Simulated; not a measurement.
# Cs2Sb: from a guess to a relaxed structure, part 2 of 2

The task: take a trial cell of Cs2Sb to zero force and stress.

DFT PBE, scalar-relativistic, plane waves, PAW. Earlier steps stand in the parts before.

## 4. Full relaxation

The end of the coarse run is made exact in the group found at a tolerance of 0.06 Å and reduced to its primitive cell.

File input.yaml:

```yaml
crystal:
  lattice:
    - [4.3683150634, 0.0, 0.0]
    - [-2.1841575317, 3.7830718166, 0.0]
    - [0.0, 0.0, 11.9887887539]
  atoms:
    - { symbol: Cs, position: [0.0, 0.0, 0.7029060243] }
    - { symbol: Cs, position: [0.0, 0.0, 0.2970939757] }
    - { symbol: Sb, position: [0.0, 0.0, 0.0] }
basis:
  ecutwfc: 420
kpoints:
  mp_grid: { grid: [12, 12, 4] }
hamiltonian:
  xc: pbe
scf:
  occupations: { method: gaussian, width: 0.1 }
output:
  forces: true
  stress: true
  eigenvalues: true
  write_density: true
  write_potential: true
  elf: true
  volumetric_format: npy
relax:
  adjacent_minimum: "off"
  f_tol: 0.01
  max_steps: 80
  cell: { stress_tol: 0.05 }
```

Command:

```sh
dft run input.yaml --threads 1 --pin off --max-ram 2560MiB --backend cpu --events-out ev --progress --plain --runs-dir out
```

What it wrote (excerpt; [...] marks lines left out):

```text
Warning: RAYON_NUM_THREADS=1 ignored (pool sized by the plan → 1); use --threads N
[...]
Pseudopotentials: kind: paw
Pseudopotential: Cs, paw, valence charge 9, recommended cutoff 420 eV (normal), Cs.paw
Pseudopotential: Sb, paw, valence charge 15, recommended cutoff 420 eV (normal), Sb.paw
Functional definition: PBE
[...]
Crystal: 3 atoms, lattice volume = 198.123 Å³
Basis set: ecut = 420 eV, 3911 PW (Γ), exchange–correlation on 60×60×162 points (8 copies of the dense FFT grid, shifted against one another)
Bands: 21, of which v1, the nominal top of the filled ones, is band 17 counted from 1 (16 counted from 0)
Symmetry: 24 space group operations
Space group: P6/mmm (ITA 191), of the structure as read, at distance tolerance 5.8e-5 Å
k-points: 57 of 576
[...]
SCF iter   1: F=—  HF=-17824.844982 eV  |F-HF|=—  |Δ(HF+E_count)|=         —  Δρ=1.85e-3  dr2=2.27e-2  ethr=1.77e-3  ⟨swp⟩=7.0  Hψ=6169  notcnv=0
[...]
  atom   2  Cs     0.00000000     0.00000000     0.00533509
  atom   3  Sb     0.00000000     0.00000000     0.00000000
[...]
--- Stress (GPa, compression-positive) ---
        0.012250       0.000000       0.000000
        0.000000       0.012250       0.000000
        0.000000       0.000000       0.037808
  P = ⅓ Tr σ = 0.0208 GPa (0.208 kbar)
--- Band table (eV; the first three rows and the last of 57) ---
[... band rows left out ...]
[...]
--- Relaxed structure (3 steps of the walk, 3 accepted, 1 SCFs on fresh bases) ---
  F+E_penalty+E_count = -17824.84626296 eV   max|allowed force component| = 5.335e-3 eV/Å   (the final SCF, on the basis selected at the relaxed cell)
  cell:  # Å, volume = 199.6854 Å³
    - [4.370592049940297, 9.620963450389952e-35, 0.0]
    - [-2.1852960249701483, 3.7850437448266026, 0.0]
    - [0.0, 0.0, 12.07077498385968]
  atoms:
    - { symbol: Cs, position: [6.16169118610908e-36, 0.0, 0.7051679005785791] }
    - { symbol: Cs, position: [-4.860464475999089e-36, -3.217223493417518e-86, 0.2948320994214211] }
    - { symbol: Sb, position: [-1.3012267101099924e-36, -4.021529366771898e-87, 0.0] }
```

Run time: 51 s. Hardware: 1 thread of Intel Xeon Platinum 8488C (Sapphire Rapids), shared host; peak memory 0.61 GiB.

Step by step:

```csv
step,E - E(step 1) (eV/cell),largest force component (eV/Å),pressure (GPa),volume (Å³)
1,0.0000,0.0143,0.04,198.12
2,-0.0006,0.0047,0.03,199.23
3,-0.0007,0.0053,0.02,199.69
4,-0.0007,0.0053,0.02,199.69
```

Step 1 is the start. Step 4 repeats the geometry before it on a plane-wave basis chosen anew for that cell, so its energy need not be comparable with the rows above.

|  | before | after | change |
| --- | --- | --- | --- |
| a (Å) | 4.368 | 4.371 | +0.1 % |
| b (Å) | 4.368 | 4.371 | +0.1 % |
| c (Å) | 11.989 | 12.071 | +0.7 % |
| volume (Å³/atom) | 66.04 | 66.56 | +0.8 % |
| shortest distance (Å) | 3.562 | 3.559 | -0.1 % |
| space group (0.01 Å) | P6/mmm | P6/mmm | same |

Forces and stress were held to the start's 24 operations: a distortion of lower symmetry was not tested.

Density in a lattice plane of the grid's cell (edges 4.37 and 12.07 Å, at 0.000 of the third edge), which holds Cs and Sb.

Ten even steps from ' ' (0.00 e/Å³) to '@' (23.08 e/Å³):
```
..              
                
                
                
                
                
                
                
                
                
                
                
                
                
                
                
                
                
..              
@@::          ::
```
Columns run along the first of these edges and rows up along the second, over one cell in 8 and 20 even steps from the bottom left corner. Atoms in the plane (fractional): Cs at (0.00, 0.71), Cs at (1.00, 0.29), Sb at (1.00, 0.00).

ELF in the same plane.

Values, 12 rows by 6 columns:
```
0.50 0.64 0.51 0.13 0.51 0.64
0.18 0.12 0.07 0.06 0.07 0.12
0.58 0.88 0.43 0.02 0.43 0.88
0.39 0.87 0.46 0.03 0.46 0.87
0.58 0.32 0.06 0.15 0.06 0.32
0.06 0.09 0.27 0.49 0.27 0.09
0.58 0.32 0.06 0.15 0.06 0.32
0.39 0.87 0.46 0.03 0.46 0.87
0.58 0.88 0.43 0.02 0.43 0.88
0.18 0.12 0.07 0.06 0.07 0.12
0.50 0.64 0.51 0.13 0.51 0.64
0.00 0.26 0.46 0.16 0.46 0.26
```
Columns run along the first of these edges and rows up along the second, over one cell in 6 and 12 even steps from the bottom left corner. Atoms in the plane (fractional): Cs at (0.00, 0.71), Cs at (1.00, 0.29), Sb at (1.00, 0.00).

Both are smooth fields of the valence electrons: close to the nuclei they are not physical.

The highest ELF values outside the cores: 0.77 beside Sb, off the lines to its neighbours, 1.4 Å from Sb.

## 5. Changed: ecutwfc 25.7 Ry, xc_grid 1, mp_grid.grid [10, 10, 3]

File input.yaml:

```yaml
crystal:
  lattice:
    - [4.3705920499, 0.0, 0.0]
    - [-2.185296025, 3.7850437448, 0.0]
    - [0.0, 0.0, 12.0707749839]
  atoms:
    - { symbol: Cs, position: [0.0, 0.0, 0.7051679006] }
    - { symbol: Cs, position: [0.0, 0.0, 0.2948320994] }
    - { symbol: Sb, position: [0.0, 0.0, 0.0] }
basis:
  ecutwfc: "25.7 Ry"
  xc_grid: 1
kpoints:
  mp_grid: { grid: [10, 10, 3] }
hamiltonian:
  xc: pbe
scf:
  occupations: { method: gaussian, width: 0.1 }
output:
  forces: true
  eigenvalues: true
  stress: true
```

Command:

```sh
dft run input.yaml --threads 1 --pin off --max-ram 2560MiB --backend cpu --events-out ev --progress --plain --runs-dir out
```

What it wrote (excerpt; [...] marks lines left out):

```text
Warning: basis.ecutwfc = 349.6663132609458 eV is below the records' recommended 420 eV, and the density's cutoff is lower with it unless basis.ecutrho_ratio is high enough to keep the records' density cutoff: compare with a run at a higher cutoff
Warning: RAYON_NUM_THREADS=1 ignored (pool sized by the plan → 1); use --threads N
[...]
[... 4 set-up lines as earlier in the session ...]
[...]
Crystal: 3 atoms, lattice volume = 199.685 Å³
Basis set: ecut = 349.6663132609458 eV, 3025 PW (Γ)
Bands: 21, of which v1, the nominal top of the filled ones, is band 17 counted from 1 (16 counted from 0)
[... 2 set-up lines as earlier in the session ...]
k-points: 28 of 300
[...]
SCF iter   1: F=—  HF=-17824.841569 eV  |F-HF|=—  |Δ(HF+E_count)|=         —  Δρ=1.68e-3  dr2=1.16e-2  ethr=1.77e-3  ⟨swp⟩=7.0  Hψ=3019  notcnv=0
[...]
SCF iter   8: F=-17824.843001 eV  HF=-17824.843001 eV  |F-HF|=1.72e-8  |Δ(HF+E_count)|=   1.53e-7  Δρ=2.65e-6  dr2=7.39e-8  ethr=3.03e-10  ⟨swp⟩=7.1  Hψ=2930  notcnv=0
[...]
SCF converged after 8 iterations
Free energy (F): -17824.843001 eV
[...]
E sigma→0 (E₀):  -17824.836415 eV
Entropy (-TS):   -0.013171 eV (-4.390 meV/atom)
Fermi energy:    4.156348 eV
[...]
--- Forces (eV/Å), atoms counted from 1 ---
  atom   1  Cs     0.00000000     0.00000000     0.00121833
  atom   2  Cs     0.00000000     0.00000000    -0.00121833
  atom   3  Sb    -0.00000000     0.00000000     0.00000000
[...]
--- Stress (GPa, compression-positive) ---
       -0.015893      -0.000000       0.000000
       -0.000000      -0.015893       0.000000
        0.000000       0.000000       0.023245
  P = ⅓ Tr σ = -0.0028 GPa (-0.028 kbar)
--- Band table (eV; the first three rows and the last of 28) ---
  k-point 0: bands = ["-24.3226", "-24.3226", "-24.1375", "-24.1375", "-24.0822", "-19.5278", "-19.5238", "-6.4089", "-6.2222", "-6.0745", "-6.0745", "-6.0678", "-6.0678", "-4.0861", "2.7607", "2.8425", "4.1657", "5.1754", "5.6467", "5.6467", "7.2002"]
[...]
```

It took 5 s on 1 thread of Intel Xeon Platinum 8488C (Sapphire Rapids), shared host; peak memory 0.45 GiB.

```
    run     ending  energy change  pressure (GPa)  gap (eV)  force (eV/Å)  cycles  time
 step 4  converged              0             0.0      0.00          0.01       -  51 s
variant  converged  +1.1 meV/atom             0.0      0.00          0.00       8   5 s
```

Changing the cutoff, numerical grids and k-point mesh moves the energy by +1.1 meV/atom. More than one kind of setting changed, and this run alone doesn't tell their shares apart. The log warns that the cutoff is under what these potentials recommend, so the shift holds truncation error.

## 6. Results

What follows sums up all 2 parts. Changes of volume or cell count from the first structure of part 1.

```
                              quantity                                                                        value
symmetry at the end (tolerance 0.05 Å)                                                 space group P6/mmm (No. 191)
                     conventional cell  a = 4.371 Å, b = 4.371 Å, c = 12.071 Å, α = 90.00°, β = 90.00°, γ = 120.00°
                                volume                                                                66.56 Å³/atom
              energy over the elements                                                                +0.39 eV/atom
                       gap on the mesh                                                                 none (metal)
```

What this shows: The space group P6/mmm (No. 191) is kept, and the volume per atom grows by 44.4 % from the first guess. With a positive formation energy it can't be a ground state. No finished test with a distortion of lower symmetry is shown, so the end may be a saddle point. The runs treat Sb without spin-orbit coupling.
